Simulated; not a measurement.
# Zr2Sc: a trial structure relaxed, part 2 of 3

Aim: relax Zr2Sc from this start, fluorite type (Fm-3m, No. 225), and see where it ends.

DFT PBE, scalar-relativistic, plane waves, PAW.

### 3 A loose first relaxation

The input, input.yaml:

```yaml
crystal:
  lattice:
    - [0.0, 2.9377215037, 2.9377215037]
    - [2.9377215037, 0.0, 2.9377215037]
    - [2.9377215037, 2.9377215037, 0.0]
  atoms:
    - { symbol: Zr, position: [0.25, 0.25, 0.25] }
    - { symbol: Zr, position: [0.75, 0.75, 0.75] }
    - { symbol: Sc, position: [0.0, 0.0, 0.0] }
basis:
  ecutwfc: 420
kpoints:
  mp_grid: { grid: [6, 6, 6] }
hamiltonian:
  xc: pbe
scf:
  occupations: { method: gaussian, width: 0.1 }
  lower_state_search: "off"
output:
  forces: true
  stress: true
  eigenvalues: true
relax:
  adjacent_minimum: "off"
  f_tol: 0.04
  max_steps: 70
  cell: { stress_tol: 0.4 }
```

Run with:

```console
$ dft run input.yaml --threads 1 --pin off --max-ram 2560MiB --backend cpu --events-out ev --progress --plain --runs-dir out
```

Output:

```text
Warning: RAYON_NUM_THREADS=1 ignored (pool sized by the plan → 1); use --threads N
Engine: dft, x86_64-unknown-linux-gnu
[... 4 set-up lines as earlier in the session ...]
  parameter kappa = 0.804
  parameter beta = 0.06672455060314922
  exchange = pbe_x(kappa = kappa, mu = beta*pi^2/3)
  correlation = pbe_c(beta = beta)
Crystal: 3 atoms, lattice volume = 50.706 Å³
Basis set: ecut = 420 eV, 965 PW (Γ), exchange–correlation on 60×60×60 points (8 copies of the dense FFT grid, shifted against one another)
Bands: 22, of which v1, the nominal top of the filled ones, is band 18 counted from 1 (17 counted from 0)
[... 2 set-up lines as earlier in the session ...]
k-points: 16 of 216
Non-local potential: Zr, projectors of the file, l = 0: 3, l = 1: 2, l = 2: 2, l = 3: 2
Non-local potential: Sc, projectors of the file, l = 0: 3, l = 1: 2, l = 2: 3, l = 3: 1
PAW form: soft (Blöchl's): semilocal exchange-correlation on the pseudo side does not see the compensation charge
PAW one-centre angular grid: Zr, 590 points (default); XC on 64 Gauss nodes
PAW one-centre angular grid: Sc, 590 points (default); XC on 64 Gauss nodes
Initial density: superposition of atomic densities (neutral atoms: chi_scale 0, normalization atom), corrected by the library's trained network
Initial wavefunctions: pseudopotential atomic-orbital guess
Functional: x = pbe(κ = 0.804, μ = 0.2195149727645171), c = pbe(β = 0.06672455060314922)
SCF iter   1: F=—  HF=-10497.293146 eV  |F-HF|=—  |Δ(HF+E_count)|=         —  Δρ=1.50e-2  dr2=2.08e-1  ethr=1.77e-3  ⟨swp⟩=4.1  Hψ=1484  notcnv=0
preconditioner: auto → Kerker (q_TF=auto, 2.565 Å⁻¹)  [metal: Δε(μ)=0.004 eV  Ē_g=18.567 eV  σ=0.100 eV  W_gap=0.02  n_scr=14 (ndim 8)  ℏωp=28.1 eV  f_vac=0.000  D(μ)=5.60/eV (n_scr^D=64)]
SCF iter   2: F=—  HF=-10497.258034 eV  |F-HF|=—  |Δ(HF+E_count)|=   3.51e-2  Δρ=4.53e-3  dr2=1.08e-2  ethr=5.93e-4  ⟨swp⟩=1.9  Hψ=538  notcnv=0
SCF iter   3: F=—  HF=-10497.258431 eV  |F-HF|=—  |Δ(HF+E_count)|=   3.97e-4  Δρ=2.51e-3  dr2=3.33e-3  ethr=3.08e-5  ⟨swp⟩=1.9  Hψ=418  notcnv=0
SCF iter   4: F=—  HF=-10497.258078 eV  |F-HF|=—  |Δ(HF+E_count)|=   3.53e-4  Δρ=4.38e-4  dr2=1.76e-4  ethr=9.51e-6  ⟨swp⟩=2.2  Hψ=510  notcnv=0
SCF iter   5: F=—  HF=-10497.258040 eV  |F-HF|=—  |Δ(HF+E_count)|=   3.85e-5  Δρ=1.11e-4  dr2=8.25e-6  ethr=5.03e-7  ⟨swp⟩=2.0  Hψ=441  notcnv=0
SCF iter   6: F=—  HF=-10497.258037 eV  |F-HF|=—  |Δ(HF+E_count)|=   2.49e-6  Δρ=2.75e-5  dr2=2.68e-7  ethr=2.36e-8  ⟨swp⟩=2.0  Hψ=432  notcnv=0
SCF iter   7: F=—  HF=-10497.258038 eV  |F-HF|=—  |Δ(HF+E_count)|=   1.09e-7  Δρ=1.29e-5  dr2=1.27e-7  ethr=2.86e-10  ⟨swp⟩=5.0  Hψ=1519  notcnv=0
SCF iter   8: F=-10497.258037 eV  HF=-10497.258037 eV  |F-HF|=9.09e-12  |Δ(HF+E_count)|=   1.75e-8  Δρ=1.43e-6  dr2=9.75e-10  ethr=2.86e-10  ⟨swp⟩=4.0  Hψ=1046  notcnv=0
SCF 1 converged in 8 iterations: F = -10497.258037 eV  dr2 = 9.75e-10
relax step   1: F+E_penalty+E_count = -10497.25803749 eV  Δ(F+E_penalty+E_count) = +0.000e0 eV  max|allowed force component| = 1.079e-17 eV/Å  Δτ_max = 0.0000 Å  P = +48.041 GPa  Ω = 50.706 Å³  (8 SCF iters, dr2 threshold 1.00e-7 eV, accepted)
Crystal: 3 atoms, lattice volume = 58.489 Å³
Basis set: ecut = 420 eV, 1139 PW (Γ), exchange–correlation on 60×60×60 points (8 copies of the dense FFT grid, shifted against one another)
Initial density: handed on by an earlier stage of this run
Initial wavefunctions: those handed on with the density
iter 1 solved again at ethr=1.03e-3 eV; its pass at ethr=3.10e-3 eV (dr2=3.59e-1 eV) is discarded
SCF iter   1: F=—  HF=-10499.164950 eV  |F-HF|=—  |Δ(HF+E_count)|=         —  Δρ=1.75e-2  dr2=3.61e-1  ethr=1.03e-3  ⟨swp⟩=1.1  Hψ=1976  notcnv=0
preconditioner: auto → Kerker (q_TF=auto, 2.505 Å⁻¹)  [metal: Δε(μ)=0.098 eV  Ē_g=2.824 eV  σ=0.100 eV  W_gap=0.45  n_scr=14 (ndim 8)  ℏωp=16.1 eV  f_vac=0.000  D(μ)=2.46/eV (n_scr^D=14)]
SCF iter   2: F=—  HF=-10499.108200 eV  |F-HF|=—  |Δ(HF+E_count)|=   5.68e-2  Δρ=5.97e-3  dr2=3.56e-2  ethr=1.03e-3  ⟨swp⟩=2.1  Hψ=533  notcnv=0
SCF iter   3: F=—  HF=-10499.101535 eV  |F-HF|=—  |Δ(HF+E_count)|=   6.66e-3  Δρ=3.16e-3  dr2=1.16e-2  ethr=1.02e-4  ⟨swp⟩=1.1  Hψ=354  notcnv=0
SCF iter   4: F=—  HF=-10499.098128 eV  |F-HF|=—  |Δ(HF+E_count)|=   3.41e-3  Δρ=8.23e-4  dr2=8.02e-4  ethr=3.31e-5  ⟨swp⟩=2.0  Hψ=433  notcnv=0
SCF iter   5: F=—  HF=-10499.098012 eV  |F-HF|=—  |Δ(HF+E_count)|=   1.16e-4  Δρ=2.44e-4  dr2=3.34e-5  ethr=2.29e-6  ⟨swp⟩=2.0  Hψ=442  notcnv=0
SCF iter   6: F=—  HF=-10499.098022 eV  |F-HF|=—  |Δ(HF+E_count)|=   1.02e-5  Δρ=6.72e-5  dr2=3.90e-6  ethr=9.53e-8  ⟨swp⟩=2.6  Hψ=579  notcnv=0
SCF iter   7: F=-10499.098022 eV  HF=-10499.098022 eV  |F-HF|=8.50e-9  |Δ(HF+E_count)|=   1.61e-7  Δρ=9.99e-6  dr2=6.11e-8  ethr=8.57e-10  ⟨swp⟩=3.0  Hψ=1375  notcnv=0
the search or the solves at the SCF's close seem to have found levels that the self-consistency loop had missed (the run counts 3). By its estimate they hold under 1e-12 electrons; where the run keeps them, the occupations were computed again with them
SCF 2 converged in 7 iterations: F = -10499.098022 eV  dr2 = 6.11e-8
relax step   2: F+E_penalty+E_count = -10499.09802219 eV  Δ(F+E_penalty+E_count) = -1.840e0 eV  max|allowed force component| = 1.018e-16 eV/Å  Δτ_max = 0.0000 Å  P = +28.621 GPa  Ω = 58.489 Å³  energy of the carried Pulay correction = -2.069e-3 eV  (7 SCF iters, dr2 threshold 3.00e-7 eV, accepted)
Crystal: 3 atoms, lattice volume = 67.031 Å³
Basis set: ecut = 420 eV, 1363 PW (Γ), exchange–correlation on 60×60×60 points (8 copies of the dense FFT grid, shifted against one another)
iter 1 solved again at ethr=5.11e-4 eV; its pass at ethr=3.10e-3 eV (dr2=1.79e-1 eV) is discarded
SCF iter   1: F=—  HF=-10500.216281 eV  |F-HF|=—  |Δ(HF+E_count)|=         —  Δρ=1.07e-2  dr2=1.79e-1  ethr=5.11e-4  ⟨swp⟩=1.0  Hψ=1956  notcnv=0
preconditioner: auto → Kerker (q_TF=auto, 2.448 Å⁻¹)  [metal: Δε(μ)=0.092 eV  Ē_g=2.508 eV  σ=0.100 eV  W_gap=0.45  n_scr=14 (ndim 8)  ℏωp=15.0 eV  f_vac=0.000  D(μ)=4.07/eV (n_scr^D=50)]
SCF iter   2: F=—  HF=-10500.189087 eV  |F-HF|=—  |Δ(HF+E_count)|=   2.72e-2  Δρ=3.55e-3  dr2=1.78e-2  ethr=5.11e-4  ⟨swp⟩=2.0  Hψ=496  notcnv=0
SCF iter   3: F=—  HF=-10500.185951 eV  |F-HF|=—  |Δ(HF+E_count)|=   3.14e-3  Δρ=2.13e-3  dr2=7.65e-3  ethr=5.09e-5  ⟨swp⟩=1.0  Hψ=352  notcnv=0
SCF iter   4: F=—  HF=-10500.183762 eV  |F-HF|=—  |Δ(HF+E_count)|=   2.19e-3  Δρ=5.72e-4  dr2=4.41e-4  ethr=2.18e-5  ⟨swp⟩=2.0  Hψ=437  notcnv=0
SCF iter   5: F=—  HF=-10500.183750 eV  |F-HF|=—  |Δ(HF+E_count)|=   1.15e-5  Δρ=1.72e-4  dr2=1.99e-5  ethr=1.26e-6  ⟨swp⟩=2.0  Hψ=445  notcnv=0
SCF iter   6: F=—  HF=-10500.183766 eV  |F-HF|=—  |Δ(HF+E_count)|=   1.62e-5  Δρ=4.53e-5  dr2=1.97e-6  ethr=5.70e-8  ⟨swp⟩=2.0  Hψ=444  notcnv=0
SCF iter   7: F=-10500.183767 eV  HF=-10500.183767 eV  |F-HF|=4.76e-8  |Δ(HF+E_count)|=   6.36e-7  Δρ=8.91e-6  dr2=8.03e-8  ethr=8.57e-10  ⟨swp⟩=5.5  Hψ=1410  notcnv=0
SCF 3 converged in 7 iterations: F = -10500.183767 eV  dr2 = 8.03e-8
relax step   3: F+E_penalty+E_count = -10500.18376698 eV  Δ(F+E_penalty+E_count) = -1.086e0 eV  max|allowed force component| = 4.857e-17 eV/Å  Δτ_max = 0.0000 Å  P = +13.173 GPa  Ω = 67.031 Å³  energy of the carried Pulay correction = -4.028e-3 eV  (7 SCF iters, dr2 threshold 3.00e-7 eV, accepted)
Crystal: 3 atoms, lattice volume = 76.526 Å³
Basis set: ecut = 420 eV, 1459 PW (Γ), exchange–correlation on 60×60×60 points (8 copies of the dense FFT grid, shifted against one another)
iter 1 solved again at ethr=3.63e-4 eV; its pass at ethr=3.10e-3 eV (dr2=1.27e-1 eV) is discarded
SCF iter   1: F=—  HF=-10500.635376 eV  |F-HF|=—  |Δ(HF+E_count)|=         —  Δρ=8.22e-3  dr2=1.27e-1  ethr=3.63e-4  ⟨swp⟩=1.1  Hψ=1970  notcnv=0
preconditioner: auto → Kerker (q_TF=auto, 2.395 Å⁻¹)  [metal: Δε(μ)=0.020 eV  Ē_g=2.242 eV  σ=0.100 eV  W_gap=0.11  n_scr=14 (ndim 8)  ℏωp=14.1 eV  f_vac=0.000  D(μ)=5.72/eV (n_scr^D=58)]
SCF iter   2: F=—  HF=-10500.616958 eV  |F-HF|=—  |Δ(HF+E_count)|=   1.84e-2  Δρ=2.63e-3  dr2=1.10e-2  ethr=3.63e-4  ⟨swp⟩=2.0  Hψ=490  notcnv=0
SCF iter   3: F=—  HF=-10500.615288 eV  |F-HF|=—  |Δ(HF+E_count)|=   1.67e-3  Δρ=1.69e-3  dr2=6.05e-3  ethr=3.15e-5  ⟨swp⟩=1.0  Hψ=352  notcnv=0
SCF iter   4: F=—  HF=-10500.613638 eV  |F-HF|=—  |Δ(HF+E_count)|=   1.65e-3  Δρ=4.41e-4  dr2=3.08e-4  ethr=1.73e-5  ⟨swp⟩=2.0  Hψ=436  notcnv=0
SCF iter   5: F=—  HF=-10500.613657 eV  |F-HF|=—  |Δ(HF+E_count)|=   1.97e-5  Δρ=1.49e-4  dr2=1.85e-5  ethr=8.81e-7  ⟨swp⟩=2.0  Hψ=443  notcnv=0
SCF iter   6: F=—  HF=-10500.613683 eV  |F-HF|=—  |Δ(HF+E_count)|=   2.54e-5  Δρ=4.12e-5  dr2=2.06e-6  ethr=5.29e-8  ⟨swp⟩=2.0  Hψ=444  notcnv=0
SCF iter   7: F=-10500.613683 eV  HF=-10500.613684 eV  |F-HF|=6.34e-8  |Δ(HF+E_count)|=   7.46e-7  Δρ=8.86e-6  dr2=1.01e-7  ethr=8.57e-10  ⟨swp⟩=5.0  Hψ=1370  notcnv=0
SCF 4 converged in 7 iterations: F = -10500.613683 eV  dr2 = 1.01e-7
relax step   4: F+E_penalty+E_count = -10500.61368345 eV  Δ(F+E_penalty+E_count) = -4.299e-1 eV  max|allowed force component| = 1.850e-17 eV/Å  Δτ_max = 0.0000 Å  P = +2.261 GPa  Ω = 76.526 Å³  energy of the carried Pulay correction = -5.903e-3 eV  (7 SCF iters, dr2 threshold 3.00e-7 eV, accepted)
Crystal: 3 atoms, lattice volume = 78.838 Å³
Basis set: ecut = 420 eV, 1471 PW (Γ), exchange–correlation on 60×60×60 points (8 copies of the dense FFT grid, shifted against one another)
iter 1 solved again at ethr=1.59e-5 eV; its pass at ethr=3.10e-3 eV (dr2=5.56e-3 eV) is discarded
SCF iter   1: F=—  HF=-10500.632185 eV  |F-HF|=—  |Δ(HF+E_count)|=         —  Δρ=1.69e-3  dr2=5.46e-3  ethr=1.59e-5  ⟨swp⟩=1.1  Hψ=1943  notcnv=0
preconditioner: auto → Kerker (q_TF=auto, 2.383 Å⁻¹)  [metal: Δε(μ)=0.022 eV  Ē_g=2.162 eV  σ=0.100 eV  W_gap=0.12  n_scr=14 (ndim 8)  ℏωp=13.9 eV  f_vac=0.000  D(μ)=5.75/eV (n_scr^D=58)]
SCF iter   2: F=—  HF=-10500.631424 eV  |F-HF|=—  |Δ(HF+E_count)|=   7.60e-4  Δρ=5.36e-4  dr2=4.23e-4  ethr=1.56e-5  ⟨swp⟩=2.0  Hψ=423  notcnv=0
SCF iter   3: F=—  HF=-10500.631368 eV  |F-HF|=—  |Δ(HF+E_count)|=   5.66e-5  Δρ=3.44e-4  dr2=2.53e-4  ethr=1.21e-6  ⟨swp⟩=1.0  Hψ=352  notcnv=0
SCF iter   4: F=—  HF=-10500.631307 eV  |F-HF|=—  |Δ(HF+E_count)|=   6.10e-5  Δρ=8.43e-5  dr2=9.18e-6  ethr=7.22e-7  ⟨swp⟩=2.0  Hψ=435  notcnv=0
SCF iter   5: F=—  HF=-10500.631309 eV  |F-HF|=—  |Δ(HF+E_count)|=   1.91e-6  Δρ=2.48e-5  dr2=6.18e-7  ethr=2.62e-8  ⟨swp⟩=2.0  Hψ=440  notcnv=0
SCF iter   6: F=-10500.631309 eV  HF=-10500.631309 eV  |F-HF|=2.28e-8  |Δ(HF+E_count)|=   3.96e-7  Δρ=6.46e-6  dr2=3.22e-8  ethr=8.57e-10  ⟨swp⟩=4.6  Hψ=1195  notcnv=0
SCF 5 converged in 6 iterations: F = -10500.631309 eV  dr2 = 3.22e-8
relax step   5: F+E_penalty+E_count = -10500.63130914 eV  Δ(F+E_penalty+E_count) = -1.763e-2 eV  max|allowed force component| = 9.155e-18 eV/Å  Δτ_max = 0.0000 Å  P = +0.274 GPa  Ω = 78.838 Å³  energy of the carried Pulay correction = -6.320e-3 eV  (6 SCF iters, dr2 threshold 3.00e-7 eV, accepted)
Basis set: ecut = 420 eV, 1471 PW (Γ), exchange–correlation on 72×72×72 points (8 copies of the dense FFT grid, shifted against one another)
Initial wavefunctions: pseudopotential atomic-orbital guess (no wavefunctions were taken with the density)
iter 1 solved again at ethr=4.06e-7 eV; its pass at ethr=3.10e-3 eV (dr2=1.42e-4 eV) is discarded
SCF iter   1: F=—  HF=-10500.655811 eV  |F-HF|=—  |Δ(HF+E_count)|=         —  Δρ=7.83e-4  dr2=7.12e-5  ethr=4.06e-7  ⟨swp⟩=3.0  Hψ=2201  notcnv=0
preconditioner: auto → Kerker (q_TF=auto, 2.383 Å⁻¹)  [metal: Δε(μ)=0.024 eV  Ē_g=2.157 eV  σ=0.100 eV  W_gap=0.13  n_scr=14 (ndim 8)  ℏωp=13.9 eV  f_vac=0.000  D(μ)=5.73/eV (n_scr^D=58)]
SCF iter   2: F=—  HF=-10500.655892 eV  |F-HF|=—  |Δ(HF+E_count)|=   8.05e-5  Δρ=3.97e-4  dr2=2.30e-5  ethr=2.03e-7  ⟨swp⟩=2.1  Hψ=595  notcnv=0
SCF iter   3: F=—  HF=-10500.655924 eV  |F-HF|=—  |Δ(HF+E_count)|=   3.20e-5  Δρ=1.48e-4  dr2=2.33e-6  ethr=6.56e-8  ⟨swp⟩=2.2  Hψ=471  notcnv=0
SCF iter   4: F=—  HF=-10500.655928 eV  |F-HF|=—  |Δ(HF+E_count)|=   3.92e-6  Δρ=1.46e-5  dr2=1.13e-7  ethr=6.67e-9  ⟨swp⟩=2.1  Hψ=589  notcnv=0
SCF iter   5: F=—  HF=-10500.655928 eV  |F-HF|=—  |Δ(HF+E_count)|=   1.93e-8  Δρ=2.43e-6  dr2=7.18e-9  ethr=3.22e-10  ⟨swp⟩=2.0  Hψ=588  notcnv=0
SCF iter   6: F=-10500.655928 eV  HF=-10500.655928 eV  |F-HF|=8.00e-11  |Δ(HF+E_count)|=  5.09e-11  Δρ=4.66e-7  dr2=2.91e-10  ethr=5.49e-12  ⟨swp⟩=4.0  Hψ=1252  notcnv=0
SCF 6 converged in 6 iterations: F = -10500.655928 eV  dr2 = 2.91e-10
relax step   6: F+E_penalty+E_count = -10500.65592775 eV  Δ(F+E_penalty+E_count) = -2.462e-2 eV  max|allowed force component| = 6.746e-18 eV/Å  Δτ_max = 0.0000 Å  P = +0.825 GPa  Ω = 78.838 Å³  stress off target by 8.25e-1 GPa  SCF on the basis re-selected at this cell (its energy is not comparable with the rows above)  (6 SCF iters)
basis re-selected at this cell: Δ(F+E_penalty+E_count) = -2.462e-2 eV, ΔP = +0.551 GPa vs the last step (what re-selecting the basis moved, of the pressure what is left beyond the Pulay correction that the steps carried, after the strain that the cell walked since its last selection, with what the two solves' SCF thresholds leave and, on support functions, any second-order correction that the steps lacked; it is no measure of the basis error at this ecutwfc). The dense FFT grid was sized anew with the basis: this SCF ran on 36×36×36 points, the steps before it on 30×30×30, so part of this shift can come from that change (see relax.cell in the input reference). This SCF's stress stands 8.25e-1 GPa from its target on what of the cell is left free (relax.cell.stress_tol is 4.00e-1 GPa) and its largest allowed force component is 6.75e-18 eV/Å (relax.f_tol is 4.00e-2 eV/Å): not within both, so this SCF does not close the relaxation
Crystal: 3 atoms, lattice volume = 79.864 Å³
iter 1 solved again at ethr=3.00e-6 eV; its pass at ethr=3.10e-3 eV (dr2=1.05e-3 eV) is discarded
SCF iter   1: F=—  HF=-10500.658856 eV  |F-HF|=—  |Δ(HF+E_count)|=         —  Δρ=6.89e-4  dr2=9.57e-4  ethr=3.00e-6  ⟨swp⟩=2.0  Hψ=1897  notcnv=0
preconditioner: auto → Kerker (q_TF=auto, 2.378 Å⁻¹)  [metal: Δε(μ)=0.020 eV  Ē_g=2.141 eV  σ=0.100 eV  W_gap=0.11  n_scr=14 (ndim 8)  ℏωp=13.8 eV  f_vac=0.000  D(μ)=5.83/eV (n_scr^D=58)]
SCF iter   2: F=—  HF=-10500.658726 eV  |F-HF|=—  |Δ(HF+E_count)|=   1.31e-4  Δρ=2.28e-4  dr2=7.51e-5  ethr=2.73e-6  ⟨swp⟩=2.0  Hψ=423  notcnv=0
SCF iter   3: F=—  HF=-10500.658718 eV  |F-HF|=—  |Δ(HF+E_count)|=   7.46e-6  Δρ=1.43e-4  dr2=4.54e-5  ethr=2.15e-7  ⟨swp⟩=1.1  Hψ=353  notcnv=0
SCF iter   4: F=—  HF=-10500.658705 eV  |F-HF|=—  |Δ(HF+E_count)|=   1.30e-5  Δρ=3.70e-5  dr2=1.93e-6  ethr=1.30e-7  ⟨swp⟩=2.0  Hψ=436  notcnv=0
SCF iter   5: F=-10500.658705 eV  HF=-10500.658705 eV  |F-HF|=2.03e-8  |Δ(HF+E_count)|=   2.48e-7  Δρ=1.25e-5  dr2=1.82e-7  ethr=8.57e-10  ⟨swp⟩=5.0  Hψ=1579  notcnv=0
SCF 7 converged in 5 iterations: F = -10500.658705 eV  dr2 = 1.82e-7
relax step   7: F+E_penalty+E_count = -10500.65870535 eV  Δ(F+E_penalty+E_count) = -2.778e-3 eV  max|allowed force component| = 1.089e-17 eV/Å  Δτ_max = 0.0000 Å  P = +0.085 GPa  Ω = 79.864 Å³  energy of the carried Pulay correction = -1.151e-4 eV  (5 SCF iters, dr2 threshold 3.00e-7 eV, accepted)
iter 1 solved again at ethr=2.41e-7 eV; its pass at ethr=3.10e-3 eV (dr2=8.44e-5 eV) is discarded
SCF iter   1: F=—  HF=-10500.658827 eV  |F-HF|=—  |Δ(HF+E_count)|=         —  Δρ=2.25e-5  dr2=2.13e-7  ethr=2.41e-7  ⟨swp⟩=3.1  Hψ=2233  notcnv=0
preconditioner: auto → Kerker (q_TF=auto, 2.378 Å⁻¹)  [metal: Δε(μ)=0.021 eV  Ē_g=2.139 eV  σ=0.100 eV  W_gap=0.12  n_scr=14 (ndim 8)  ℏωp=13.8 eV  f_vac=0.000  D(μ)=5.82/eV (n_scr^D=58)]
SCF iter   2: F=—  HF=-10500.658828 eV  |F-HF|=—  |Δ(HF+E_count)|=   8.84e-7  Δρ=1.29e-5  dr2=7.61e-8  ethr=6.08e-10  ⟨swp⟩=2.0  Hψ=627  notcnv=0
SCF iter   3: F=—  HF=-10500.658828 eV  |F-HF|=—  |Δ(HF+E_count)|=   1.88e-7  Δρ=4.96e-6  dr2=3.14e-8  ethr=2.18e-10  ⟨swp⟩=2.1  Hψ=453  notcnv=0
SCF iter   4: F=—  HF=-10500.658828 eV  |F-HF|=—  |Δ(HF+E_count)|=   1.04e-8  Δρ=1.89e-6  dr2=4.35e-9  ethr=8.97e-11  ⟨swp⟩=2.0  Hψ=436  notcnv=0
SCF iter   5: F=-10500.658828 eV  HF=-10500.658828 eV  |F-HF|=1.02e-10  |Δ(HF+E_count)|=   2.24e-9  Δρ=4.22e-7  dr2=2.21e-10  ethr=5.49e-12  ⟨swp⟩=4.1  Hψ=1081  notcnv=0
SCF 8 converged in 5 iterations: F = -10500.658828 eV  dr2 = 2.21e-10
relax step   8: F+E_penalty+E_count = -10500.65882797 eV  Δ(F+E_penalty+E_count) = -1.226e-4 eV  max|allowed force component| = 1.340e-17 eV/Å  Δτ_max = 0.0000 Å  P = +0.085 GPa  Ω = 79.864 Å³  stress off target by 8.50e-2 GPa  SCF on the basis re-selected at this cell (its energy is not comparable with the rows above)  (5 SCF iters)
basis re-selected at this cell: Δ(F+E_penalty+E_count) = -1.226e-4 eV, ΔP = -0.000 GPa vs the last step (what re-selecting the basis moved, of the pressure what is left beyond the Pulay correction that the steps carried, after the strain that the cell walked since its last selection, with what the two solves' SCF thresholds leave and, on support functions, any second-order correction that the steps lacked; it is no measure of the basis error at this ecutwfc). This SCF's stress stands 8.50e-2 GPa from its target on what of the cell is left free (relax.cell.stress_tol is 4.00e-1 GPa) and its largest allowed force component is 1.34e-17 eV/Å (relax.f_tol is 4.00e-2 eV/Å): within both
SCF converged after 5 iterations
Free energy (F): -10500.658828 eV
Harris-Foulkes:  -10500.658828 eV  (|F-HF|=1.02e-10)
Internal energy: -10500.629727 eV  (E = F + TS)
E sigma→0 (E₀):  -10500.644278 eV
Entropy (-TS):   -0.029101 eV (-9.700 meV/atom)
Fermi energy:    10.447655 eV
--- Per-component energies (eV) ---
  E_band       = -428.585999
  E_kinetic    = 924.488827
  E_local      = -2449.718217  (includes V_loc(G=0)·N_el)
  E_nonlocal   = 248.965993
  E_hartree    = 817.092848
  E_xc         = -424.845708
  E_vxc        = -507.360170  (∫ρ·V_xc dr)
  E_paw        = -6865.106645  (= ΣΔE_a)
  E_vpaw       = -279.148167  (= ΣTr[D̂ρ^β])
  E_aug_tail   = 0.000060  (compensation charges beyond the density's cutoff)
  E_ewald      = -2751.506886
  E_smearing   = -0.029101  (= −TS)
  E_closure    = -0.000000  (closes the sum)
  Σ components = -10500.658828   (vs F -10500.658828, Δ=0.00e0)
--- Forces (eV/Å), atoms counted from 1 ---
  atom   1  Zr    -0.00000000    -0.00000000    -0.00000000
  atom   2  Zr     0.00000000     0.00000000     0.00000000
  atom   3  Sc    -0.00000000     0.00000000     0.00000000
  max |Σ_I F_I| component: 4.05e-18 eV/Å
--- Stress (GPa, compression-positive) ---
        0.085041      -0.000000      -0.000000
       -0.000000       0.085041      -0.000000
       -0.000000      -0.000000       0.085041
  P = ⅓ Tr σ = 0.0850 GPa (0.850 kbar)
--- Band table (eV; the first three rows and the last of 16) ---
  k-point 0: bands = ["-38.4989", "-38.3060", "-38.2551", "-17.1804", "-17.1804", "-17.1804", "-16.4925", "-16.4925", "-16.4925", "-16.1913", "-16.1913", "-16.1913", "5.6380", "8.8164", "8.8164", "9.6940", "9.6940", "9.6940", "11.2519", "11.2519", "11.2519", "14.2785"]
  k-point 1: bands = ["-38.4853", "-38.3103", "-38.2649", "-17.1924", "-17.1924", "-17.1886", "-16.4689", "-16.4689", "-16.4420", "-16.2377", "-16.2034", "-16.2034", "5.9855", "8.9956", "8.9956", "9.5392", "9.8519", "9.8519", "11.1467", "11.1467", "11.1906", "13.5261"]
  k-point 2: bands = ["-38.4515", "-38.3235", "-38.2861", "-17.2149", "-17.2149", "-17.1907", "-16.4168", "-16.4168", "-16.3530", "-16.3321", "-16.2338", "-16.2338", "6.9333", "9.2678", "9.4855", "9.4855", "10.2179", "10.2179", "10.5834", "10.9019", "10.9019", "12.5277"]
  k-point 15: bands = ["-38.3864", "-38.3430", "-38.3323", "-17.2895", "-17.2403", "-17.1504", "-16.5407", "-16.3377", "-16.3106", "-16.2702", "-16.2399", "-16.2265", "8.4952", "8.6447", "8.7743", "9.2284", "10.2111", "10.7796", "11.1134", "11.3703", "11.3968", "11.8933"]
--- Relaxed structure (6 steps of the walk, 6 accepted, 2 SCFs on fresh bases) ---
  F+E_penalty+E_count = -10500.65882797 eV   max|allowed force component| = 1.340e-17 eV/Å   (the final SCF, on the basis selected at the relaxed cell)
  cell:  # Å, volume = 79.8637 Å³
    - [8.789516709619495e-34, 3.418008644306566, 3.418008644306566]
    - [3.4180086443065663, 2.0126719577062978e-33, 3.418008644306566]
    - [3.4180086443065663, 3.418008644306566, 2.6878087473524234e-33]
  atoms:
    - { symbol: Zr, position: [0.25, 0.24999999999999997, 0.25] }
    - { symbol: Zr, position: [0.7499999999999996, 0.75, 0.75] }
    - { symbol: Sc, position: [-1.4729466441739567e-33, 1.453740014556954e-33, 5.767564142864601e-34] }
```

Wall time 22 s (1 thread of Intel Xeon Platinum 8259CL at 2.50GHz (Skylake/Cascade Lake), shared host); peak memory 0.45 GiB.

Step by step:

| step | E - E(step 1) (eV/cell) | largest force component (eV/Å) | pressure (GPa) | volume (Å³) |
| --- | --- | --- | --- | --- |
| 1 | 0.0000 | 0.0000 | 48.04 | 50.71 |
| 2 | -1.8400 | 0.0000 | 28.62 | 58.49 |
| 3 | -2.9257 | 0.0000 | 13.17 | 67.03 |
| 4 | -3.3556 | 0.0000 | 2.26 | 76.53 |
| 5 | -3.3733 | 0.0000 | 0.27 | 78.84 |
| 6 | -3.3979 | 0.0000 | 0.82 | 78.84 |
| 7 | -3.4007 | 0.0000 | 0.09 | 79.86 |
| 8 | -3.4008 | 0.0000 | 0.09 | 79.86 |

Step 1 is the start. Steps 6, 8 each repeat the geometry before them on a plane-wave basis chosen anew, so the energy can jump there without any move.

Lengths and angles in the start's conventional setting:

|  | before | after | change |
| --- | --- | --- | --- |
| a (Å) | 5.875 | 6.836 | +16.3 % |
| b (Å) | 5.875 | 6.836 | +16.3 % |
| c (Å) | 5.875 | 6.836 | +16.3 % |
| volume (Å³/atom) | 16.90 | 26.62 | +57.5 % |
| shortest distance (Å) | 2.544 | 2.960 | +16.3 % |
| space group (0.01 Å) | Fm-3m | Fm-3m | same |

Forces and stress were held to the start's 48 operations: a distortion of lower symmetry was not tested.

(Continued in part 3 of 3.)
